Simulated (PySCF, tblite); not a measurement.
# C₆H₇BrN₂O: geometry, infrared bands and NMR shifts

Aim: predict the infrared bands and NMR shifts of C₆H₇BrN₂O (`CC(=O)c1cnn(C)c1Br`).

Computed with tblite 0.8.0 and PySCF 2.14.0, with density-fitted response routines of our own, on a single molecule in the gas phase. Atoms are numbered from 0 throughout.

**1. The molecule as given**

17 atoms, charge 0, multiplicity 1; geometry from: force field or distance geometry start.

Bonds of the start (Å): C0–C1 1.49, C1–O2 1.24, C1–C3 1.46, C3–C4 1.40, C4–N5 1.33, N5–N6 1.35, N6–C7 1.45, N6–C8 1.37, C8–Br9 1.91, C8–C3 1.39, C0–H10 1.10, C0–H11 1.09, C0–H12 1.11, C4–H13 1.09, C7–H14 1.09, C7–H15 1.09, C7–H16 1.09.

**2. Geometry optimisation with GFN2-xTB**

What the job is given:

```
{"job": {"kind": "relax", "xc": "GFN2-xTB", "basis": "xTB"}, "charge": 0, "multiplicity": 1}
C     -2.927100    -0.250700    -0.650200
C     -1.870200    -0.508400     0.373100
O     -2.160500    -1.048300     1.452800
C     -0.499700    -0.112100     0.053100
C     -0.027200     0.494600    -1.117100
N      1.282200     0.729800    -1.113700
N      1.676200     0.267700     0.087800
C      3.071600     0.353500     0.476500
C      0.649900    -0.255400     0.828100
Br     0.800500    -1.003600     2.577300
H     -3.009800     0.823000    -0.850400
H     -2.715000    -0.795300    -1.568900
H     -3.907600    -0.592100    -0.260900
H     -0.582400     0.786000    -2.007300
H      3.138200     0.967300     1.377700
H      3.435200    -0.661400     0.664100
H      3.638800     0.817200    -0.331700
```

The run is started by

```
OMP_NUM_THREADS=1 python probes_run.py task.json out
```

One launch serves the whole session: the jobs run in the order shown.

**Question.** This job is followed by: GFN2-xTB harmonic vibrations, gas phase; GIAO PBE0/pcSseg-1 NMR shielding, non-relativistic, gas phase. Predict these results of the whole session: strongest single infrared mode (GFN2-xTB); zero-point energy (GFN2-xTB); 13C shifts against TMS (PBE0/pcSseg-1); 1H shifts against TMS (PBE0/pcSseg-1, means over atoms taken as alike); 17O shifts against H2O (PBE0/pcSseg-1); 15N shifts against NH3 (PBE0/pcSseg-1); 79Br shifts against HBr (PBE0/pcSseg-1); surface potential, least and greatest.

As calculated:

| quantity | value |
| --- | --- |
| strongest single infrared mode (GFN2-xTB) | 1728 cm⁻¹, 250 km/mol |
| zero-point energy (GFN2-xTB) | 77.1 kcal/mol |
| 13C shifts against TMS (PBE0/pcSseg-1) | 193.0, 142.3, 139.3, 127.1, 39.0, 30.3 ppm |
| 1H shifts against TMS (PBE0/pcSseg-1, means over atoms taken as alike) | 7.83, 3.99, 2.47 ppm |
| 17O shifts against H2O (PBE0/pcSseg-1) | 632.9 ppm |
| 15N shifts against NH3 (PBE0/pcSseg-1) | 352.1, 235.2 ppm |
| 79Br shifts against HBr (PBE0/pcSseg-1) | 523 ppm |
| surface potential, least and greatest | -1.80 V and 1.17 V |

What this shows: Over 25 steps the energy fell by 0.195 eV; of the close pairs, C8–Br9 changed most, 1.908 to 1.861 Å. All 45 modes are real, so the xTB geometry is a minimum. The strongest single mode, at 1728 cm⁻¹, moves mainly C1 and O2. GFN2-xTB is a fitted tight-binding method: band positions and strengths are rough. Its intensities can rank the bands wrongly. C8 stands next to heavy halogen, whose spin-orbit shielding this run leaves out, so the computed shift lies too far downfield, most of all for carbon beside Br or I. The most deshielded carbon is C1 (ketone carbonyl carbon), at 193.0 ppm: the double bond to the heteroatom, with no lone-pair donor beside it, deshields it most. NICS(1)zz of -26 ppm above the planar ring from C3 marks a diatropic (aromatic) ring current. At PBE0/pcSseg-1, counted by nearest atom on the grid, the HOMO lies on O2 64 %; C0, C3 about 8 % each, the LUMO on C1 27 %; O2 21 %. Spin-orbit coupling is left out, which matters for shieldings and couplings at and beside the heavy atoms.

Wall times with 17 atoms in the input: PBE0/pcSseg-1 NMR shielding in PySCF, 97 s, on one thread of Arm Neoverse N1. The hosts were shared with other jobs.
